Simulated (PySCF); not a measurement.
# C₃H₇BO₂Si: runs on many settings

Aim: see how C₃H₇BO₂Si (`CC#C[SiH2]B(O)O`) answers to the choice of functional, basis, grid and SCF options, and what happens with inputs that are wrong on purpose.

Programs: PySCF 2.14.0, with density-fitted response routines of our own. Each step states its level of theory. These are calculated values for one molecule, in the gas phase or a continuum, unless marked as measured. Atoms are numbered from 0 throughout.

## 1. Starting geometry

14 atoms, charge 0, multiplicity 1; geometry from: GFN2-xTB.

Bonds of the start (Å): C0–C1 1.45, C1–C2 1.21, C2–Si3 1.85, Si3–B4 1.98, B4–O5 1.35, B4–O6 1.37, C0–H7 1.09, C0–H8 1.09, C0–H9 1.09, Si3–H10 1.48, Si3–H11 1.48, O5–H12 0.96, O6–H13 0.95.

## 2. Shielding tensors: PBE0/ANO-RCC-VDZP

The job: settings as JSON, then the geometry in Å.

```
{"job": {"kind": "nmr", "xc": "PBE0", "basis": "ANO-RCC-VDZP", "pop": false}, "charge": 0, "multiplicity": 1}
C      3.298633    -0.325165     0.808480
C      1.967350     0.006842     0.348761
C      0.861430     0.285760    -0.041283
Si    -0.845591     0.680980    -0.622015
B     -2.275133    -0.186589     0.430335
O     -1.975376    -1.258500     1.191850
O     -3.586474     0.205991     0.445231
H      3.746297    -1.063979     0.143807
H      3.925100     0.566894     0.816585
H      3.255090    -0.737748     1.816525
H     -0.943604     2.161957    -0.609658
H     -0.878246     0.334030    -2.060889
H     -2.718045    -1.635971     1.669708
H     -3.832109     0.965026    -0.079579
```

Level: GIAO PBE0/ANO-RCC-VDZP NMR shielding, non-relativistic, gas phase.

Started as:

```sh
> OMP_NUM_THREADS=1 python probes_run.py task.json out
```

This one command runs all jobs of the session in turn.

The program printed:

```text
coarse grid: 12480 points
cycle   1  E = -582.7182493894  dE =  8.720e-01  |g| = 8.761e-01  |ddm| = 5.062e+00
cycle   2  E = -582.5479066776  dE =  1.703e-01  |g| = 1.283e+00  |ddm| = 1.583e+00
cycle   3  E = -582.8782496362  dE = -3.303e-01  |g| = 9.868e-02  |ddm| = 9.464e-01
cycle   4  E = -582.8799212575  dE = -1.672e-03  |g| = 5.403e-02  |ddm| = 1.272e-01
cycle   5  E = -582.8804917411  dE = -5.705e-04  |g| = 2.912e-02  |ddm| = 6.799e-02
cycle   6  E = -582.8807014395  dE = -2.097e-04  |g| = 3.544e-03  |ddm| = 2.885e-02
cycle   7  E = -582.8807049220  dE = -3.483e-06  |g| = 9.137e-04  |ddm| = 4.597e-03
final grid: 116784 points
cycle   8  E = -582.8770376569  dE = -3.107e-05  |g| = 6.642e-03  |ddm| = 3.623e-02
cycle   9  E = -582.8770322113  dE =  5.446e-06  |g| = 8.555e-03  |ddm| = 1.156e-02
cycle  10  E = -582.8770477202  dE = -1.551e-05  |g| = 1.224e-03  |ddm| = 6.317e-03
cycle  11  E = -582.8770480469  dE = -3.267e-07  |g| = 3.527e-04  |ddm| = 1.319e-03
cycle  12  E = -582.8770480709  dE = -2.396e-08  |g| = 1.662e-04  |ddm| = 4.387e-04
cycle  13  E = -582.8770480778  dE = -6.950e-09  |g| = 2.082e-05  |ddm| = 1.502e-04
cycle  14  E = -582.8770480779  dE = -8.345e-11  |g| = 1.226e-05  |ddm| = 2.631e-05
converged SCF energy = -582.8770480779

GIAO shielding tensors (ppm)
atom      isotropic    diamagn.    paramagn.     s11        s22        s33       span
  0 C      187.082     245.656     -58.574    179.776    180.123    201.347     21.570
  1 C       82.877     257.044    -174.167     -9.665     -9.293    267.589    277.254
  2 C      118.280     265.094    -146.814     40.295     44.408    270.138    229.843
  3 Si     504.966     894.644    -389.678    471.352    494.967    548.577     77.225
  4 B       72.875     195.420    -122.544     51.601     67.806     99.219     47.618
  5 O      190.265     369.281    -179.016     72.918    231.480    266.397    193.479
  6 O      183.032     377.484    -194.452     40.013    246.419    262.663    222.649
  7 H       29.620      29.546       0.074     24.595     28.012     36.253     11.658
  8 H       29.645      28.604       1.041     24.535     28.006     36.393     11.859
  9 H       29.608      30.140      -0.532     24.486     28.225     36.113     11.628
 10 H       27.505      31.154      -3.650     23.710     26.736     32.070      8.360
 11 H       27.403      31.154      -3.751     23.836     26.428     31.945      8.109
 12 H       26.347      32.835      -6.489     21.045     21.630     36.365     15.320
 13 H       26.412      33.905      -7.493     20.984     22.767     35.484     14.500
```

Wall time 33 s (1 thread of Intel Xeon Platinum 8488C, shared host); peak memory 0.72 GiB.

The references, computed at this level on geometries of the same kind, shield at (ppm): 1H TMS 31.76, 13C TMS 190.4, 29Si TMS 391.7, 17O H2O 334.4, 11B BF3·OEt2 102.7. Their shielding less the atom's gives the shift. The references are single molecules in the gas phase, so shifts against H2O, NH3, PH3, H3PO4 or CFCl3 are not on the usual liquid scales and can be off by tens of ppm. Atoms listed in one row are averaged.

| atoms | environment | σ (ppm) | δ (ppm) |
| --- | --- | --- | --- |
| C1 | alkyne carbon | 82.9 | 107.5 |
| C2 | alkyne carbon | 118.3 | 72.1 |
| C0 | propargylic methyl carbon | 187.1 | 3.3 |
| H12, H13 | hydrogen on an oxygen bonded to B | 26.38 | 5.38 |
| H10, H11 | hydrogen on a silicon bonded to C, B | 27.45 | 4.31 |
| H7, H8, H9 | hydrogen on a propargylic methyl carbon | 29.62 | 2.14 |
| Si3 | silicon bonded to C, B, 2 H | 505.0 | -113.3 |
| B4 | boron bonded to 2 O, Si | 72.9 | 29.8 |
| O5, O6 | oxygen bonded to B, H | 186.6 | 147.8 |

The fields below are evaluated on a grid from the run's orbitals.

Frontier orbitals at PBE0/ANO-RCC-VDZP, with the share of their density that lies nearest to each atom:

| orbital | energy (eV) | lies on |
| --- | --- | --- |
| HOMO | -7.22 | C1, C2 about 37 % each; B4 7 % |
| LUMO | -0.25 | B4 38 %; Si3 16 %; H11 11 % |

ELF in a plane through or near 8 of the atoms.

Ten even steps from '0' (0.00) to '9' (0.98):
```
0000000000000000000000000000
0000000000000000000000000000
0000000000000000000000000000
0000000000000000100000000000
0000000000000012321000000000
0000000000110026752000000000
0000000002443224552000000000
0000242026777816612003510000
0001476366833835568237840000
0001476582142772598467830000
0000250695587633748185851000
0000156555675300132178962000
0000179940121002788414641000
0000079930000017967720000000
0000036610000026779960000000
0000000000000001237850000000
0000000000000000002310000000
0000000000000000000000000000
0000000000000000000000000000
0000000000000000000000000000
```
The map spans 13.0 Å across and 10.0 Å up, centred on the molecule. Atoms in the plane (x, y in Å): C0 (-3.3, -0.3), C1 (-2.0, 0.2), C2 (-0.8, 0.5), Si3 (1.0, 1.0), B4 (2.2, -0.4), O5 (1.8, -1.7), O6 (3.6, -0.3), H12 (2.5, -2.4).

log10 of the density (e/Å³) in the same plane.

Ten even steps from ' ' (-4.0) to '@' (1.3):
```
                                                        
                                                        
                            ....::....                  
                      ....::--------::..                
                  ....::::--========--::..              
          ......::------====++****++==--::....          
      ..::::::----====++++++********++==--::::::..      
    ..::--======++******######@@@@**++========--::..    
    ::--++********####%%@@####%%@@##**********++--::    
    ::==++########%%%%%%%%##****######**######++==::    
    ::==++##%%@@##########**++****##@@##%%@@%%**==::    
    ::--++**######******++++==++**##@@##%%%%##++==::    
    ..--==**####++++======--==++##%%%%##****++==--::    
      ::--==++++==----::::::==++##@@%%##++==----::..    
      ..::--====--::......::--++**######++==::....      
          ..::::..        ..::--==++**++==--::          
                            ..::----====--::..          
                                ....::::..              
                                                        
                                                        
```
The map spans 13.0 Å across and 10.0 Å up, centred on the molecule. Atoms in the plane (x, y in Å): C0 (-3.3, -0.3), C1 (-2.0, 0.2), C2 (-0.8, 0.5), Si3 (1.0, 1.0), B4 (2.2, -0.4), O5 (1.8, -1.7), O6 (3.6, -0.3), H12 (2.5, -2.4).

On the surface of density 0.002 e/bohr³ the electrostatic potential runs from -1.35 V near O5 to 2.45 V near H13.

## 3. Indirect couplings: CAM-B3LYP/cc-pVDZ in chloroform

The job, as its differences from that of step 2:

```diff
@@ -1,2 +1,2 @@
-{"job": {"kind": "nmr", "xc": "PBE0", "basis": "ANO-RCC-VDZP", "pop": false}, "charge": 0, "multiplicity": 1}
+{"job": {"kind": "j", "xc": "CAM-B3LYP", "basis": "cc-pVDZ", "solvent": "chloroform"}, "charge": 0, "multiplicity": 1}
 C      3.298633    -0.325165     0.808480
```

Level: CAM-B3LYP/cc-pVDZ indirect spin-spin coupling, non-relativistic, IEF-PCM chloroform.

The program printed:

```text
coarse grid: 12480 points
cycle   1  E = -583.0814754385  dE =  9.771e-01  |g| = 8.763e-01  |ddm| = 7.419e+00
cycle   2  E = -583.0473464148  dE =  3.413e-02  |g| = 1.018e+00  |ddm| = 2.559e+00
cycle   3  E = -583.2351404661  dE = -1.878e-01  |g| = 5.535e-02  |ddm| = 1.293e+00
cycle   4  E = -583.2358095580  dE = -6.691e-04  |g| = 2.636e-02  |ddm| = 1.444e-01
cycle   5  E = -583.2359694975  dE = -1.599e-04  |g| = 1.243e-02  |ddm| = 6.513e-02
cycle   6  E = -583.2360052700  dE = -3.577e-05  |g| = 3.318e-03  |ddm| = 2.009e-02
cycle   7  E = -583.2360081923  dE = -2.922e-06  |g| = 4.807e-04  |ddm| = 5.957e-03
final grid: 116784 points
cycle   8  E = -583.2526058163  dE = -2.167e-05  |g| = 3.681e-03  |ddm| = 3.328e-02
cycle   9  E = -583.2526058991  dE = -8.288e-08  |g| = 3.872e-03  |ddm| = 1.128e-02
cycle  10  E = -583.2526086767  dE = -2.778e-06  |g| = 3.768e-04  |ddm| = 5.374e-03
cycle  11  E = -583.2526087052  dE = -2.854e-08  |g| = 1.546e-04  |ddm| = 8.927e-04
cycle  12  E = -583.2526087098  dE = -4.602e-09  |g| = 7.392e-05  |ddm| = 2.945e-04
cycle  13  E = -583.2526087111  dE = -1.309e-09  |g| = 1.108e-05  |ddm| = 1.149e-04
cycle  14  E = -583.2526087111  dE = -3.956e-11  |g| = 2.612e-06  |ddm| = 3.050e-05
converged SCF energy = -583.2526087111

Indirect spin-spin couplings (Hz)
  i      j    bonds     total        FC       PSO       DSO        SD
  0 C    1 C    1     69.626    71.085    -1.639     0.180         -
  0 C    2 C    2      3.310     3.765    -0.318    -0.137         -
  0 C    3 Si   3     -1.810    -1.738    -0.056     0.037    -0.054
  0 C    4 B    4     -0.418    -0.404     0.011    -0.027     0.001
  0 C    7 H    1    141.513   140.004     0.922     0.587         -
  0 C    8 H    1    141.739   140.233     0.920     0.586         -
  0 C    9 H    1    142.070   140.568     0.914     0.587         -
  0 C   10 H    4     -0.941    -0.858     0.083    -0.165         -
  0 C   11 H    4     -0.993    -0.910     0.083    -0.165         -
  1 C    2 C    1    122.960   118.862     3.961     0.137         -
  1 C    3 Si   2     -6.642    -6.310    -0.129     0.063    -0.265
  1 C    4 B    3      2.230     2.151     0.042    -0.029     0.066
  1 C    5 O    4      0.153     0.162    -0.009    -0.000         -
  1 C    7 H    2    -10.177    -9.978    -0.018    -0.180         -
  1 C    8 H    2    -10.181    -9.981    -0.015    -0.185         -
  1 C    9 H    2    -10.016    -9.810    -0.024    -0.182         -
  1 C   10 H    3      4.141     4.124     0.270    -0.253         -
  1 C   11 H    3      4.240     4.224     0.269    -0.253         -
  1 C   12 H    5     -0.151    -0.051     0.163    -0.263         -
  2 C    3 Si   1    -75.216   -75.746     1.392    -0.105    -0.757
  2 C    4 B    2      2.295     2.364    -0.052     0.035    -0.052
  2 C    5 O    3      0.754     0.740     0.034    -0.020         -
  2 C    6 O    3     -0.396    -0.408    -0.014     0.027         -
  2 C    7 H    3      5.752     5.640     0.507    -0.395         -
  2 C    8 H    3      5.705     5.588     0.513    -0.396         -
  2 C    9 H    3      5.841     5.727     0.510    -0.397         -
  2 C   10 H    2     -0.467    -0.342    -0.057    -0.068         -
  2 C   11 H    2     -1.163    -1.034    -0.055    -0.074         -
  2 C   12 H    4     -0.456    -0.370     0.235    -0.321         -
  2 C   13 H    4     -0.154    -0.009     0.071    -0.215         -
  3 Si   4 B    1   -118.016  -116.973     0.228    -0.163    -1.108
  3 Si   5 O    2     21.233    21.045     0.118    -0.000     0.070
  3 Si   6 O    2      2.950     2.635     0.137    -0.008     0.186
  3 Si   7 H    4      1.971     1.955    -0.080     0.125    -0.028
  3 Si   8 H    4      1.992     1.976    -0.082     0.126    -0.029
  3 Si   9 H    4      2.056     2.048    -0.088     0.127    -0.030
  3 Si  10 H    1   -159.272  -159.676     0.768    -0.250    -0.113
  3 Si  11 H    1   -164.186  -164.607     0.802    -0.247    -0.135
  3 Si  12 H    3     -9.658    -9.722    -0.308     0.412    -0.041
  3 Si  13 H    3     -1.638    -1.536    -0.111    -0.039     0.048
  4 B    5 O    1    -11.300   -15.784     4.748    -0.145    -0.119
  4 B    6 O    1    -14.236   -18.895     4.778    -0.147     0.028
  4 B    8 H    5      0.747     0.818     0.074    -0.144    -0.001
  4 B    9 H    5      1.413     1.452     0.012    -0.047    -0.005
  4 B   10 H    2      4.732     4.888    -0.116    -0.081     0.040
  4 B   11 H    2      4.165     4.301    -0.096    -0.086     0.046
  4 B   12 H    2     -4.057    -2.603    -0.384    -0.959    -0.112
  4 B   13 H    2      1.743     3.149    -0.407    -0.962    -0.037
  5 O   10 H    3     -4.209    -4.329    -0.059     0.179         -
  5 O   11 H    3     -1.289    -1.365    -0.043     0.118         -
  5 O   12 H    1    -84.329   -73.875   -10.038    -0.416         -
  5 O   13 H    3     -2.004    -2.511     0.051     0.457         -
  6 O   10 H    3      0.302     0.267    -0.005     0.039         -
  6 O   11 H    3     -0.271    -0.322    -0.039     0.090         -
  6 O   12 H    3     -1.393    -2.034     0.693    -0.052         -
  6 O   13 H    1    -92.039   -81.556   -10.101    -0.382         -
  7 H    8 H    2    -13.393   -12.849     2.337    -2.881         -
  7 H    9 H    2    -13.370   -12.827     2.335    -2.877         -
  7 H   10 H    5      1.335     1.686     0.415    -0.766         -
  7 H   11 H    5      2.877     3.024     0.175    -0.323         -
  7 H   12 H    7     -0.216     0.004     0.463    -0.682         -
  7 H   13 H    7     -0.238     0.004     0.335    -0.577         -
  8 H    9 H    2    -13.267   -12.719     2.343    -2.891         -
  8 H   10 H    5      2.775     2.920     0.172    -0.316         -
  8 H   12 H    7     -0.272    -0.010     0.544    -0.805         -
  8 H   13 H    7     -0.199     0.018     0.287    -0.504         -
  9 H   11 H    5      1.489     1.853     0.436    -0.801         -
  9 H   13 H    7     -0.197     0.029     0.312    -0.538         -
 10 H   11 H    2     -5.530    -4.480     0.382    -1.431         -
 10 H   12 H    4      0.841     1.650     0.939    -1.748         -
 10 H   13 H    4      0.244    -0.126    -0.546     0.916         -
 11 H   12 H    4     -0.437     0.286     0.958    -1.682         -
 11 H   13 H    4     -0.253    -0.118    -0.079    -0.056         -
 12 H   13 H    4     -1.475    -0.353     2.040    -3.161         -
```

Run time: 28 s. Hardware: 1 thread of Intel Xeon Platinum 8488C, shared host; peak memory 0.86 GiB.

The basis is not made for couplings: without tight functions at the nuclei these values are rough.

Beyond four bonds or across contacts, the largest of 1 Hz or more: H7–H11 2.9 Hz, H8–H10 2.8 Hz, H9–H11 1.5 Hz, B4–H9 1.4 Hz.

A choice of the couplings up to four bonds, sorted by the number of bonds, with means over like pairs; isotopes 11B, 13C, 1H, 17O, 29Si:

| pair | bonds | J (Hz) | Fermi contact (Hz) |
| --- | --- | --- | --- |
| Si3–H10 | 1 | -161.7 | -162.1 |
| C0–H7 | 1 | 141.8 | 140.3 |
| C1–C2 | 1 | 123.0 | 118.9 |
| Si3–B4 | 1 | -118.0 | -117.0 |
| O5–H12 | 1 | -88.2 | -77.7 |
| C2–Si3 | 1 | -75.2 | -75.7 |
| C0–C1 | 1 | 69.6 | 71.1 |
| B4–O5 | 1 | -12.8 | -17.3 |
| H7–H8 | 2 | -13.3 | -12.8 |
| Si3–O5 | 2 | 12.1 | 11.8 |
| C1–H7 | 2 | -10.1 | -9.9 |
| C1–Si3 | 2 | -6.6 | -6.3 |
| H10–H11 | 2 | -5.5 | -4.5 |
| B4–H10 | 2 | 4.4 | 4.6 |
| C0–C2 | 2 | 3.3 | 3.8 |
| C2–B4 | 2 | 2.3 | 2.4 |
| B4–H12 | 2 | -1.2 | 0.3 |
| C2–H7 | 3 | 5.8 | 5.7 |
| Si3–H12 | 3 | -5.6 | -5.6 |
| C1–H10 | 3 | 4.2 | 4.2 |
| C1–B4 | 3 | 2.2 | 2.2 |
| C0–Si3 | 3 | -1.8 | -1.7 |
| O5–H13 | 3 | -1.7 | -2.3 |
| O5–H10 | 3 | -1.4 | -1.4 |
| Si3–H7 | 4 | 2.0 | 2.0 |
| H12–H13 | 4 | -1.5 | -0.4 |

Means hide unlike values in this fixed geometry: Si3–O5 from 3.0 to 21.2 Hz; B4–H12 from -4.1 to 1.7 Hz; Si3–H12 from -9.7 to -1.6 Hz. They hold only if the pairs exchange fast.

The spin-dipole term was solved for some atoms only; pairs without it lack that part.

The response was solved for the nuclei of B, C, H, Si alone, so couplings that need other nuclei can be missing.

Quadrupole couplings from the field gradients of the same density:

| atom | isotope | eQq/h (MHz) | η |
| --- | --- | --- | --- |
| O5 | 17O | -7.839 | 0.01 |
| O6 | 17O | -7.587 | 0.20 |
| B4 | 11B | 2.918 | 0.37 |

Joined with the shifts from before (PBE0/ANO-RCC-VDZP, unscaled), the couplings predict the line list below for 400 MHz. Couplings to quadrupolar nuclei are left out.

1H NMR δ 5.38 (br s, 2H), 4.31 (q, J = 1.4 Hz, 2H), 2.14 (t, J = 1.4 Hz, 3H). The letters are first-order; like nuclei with unlike couplings give more lines.

(Part 1 of 2 ends here.)
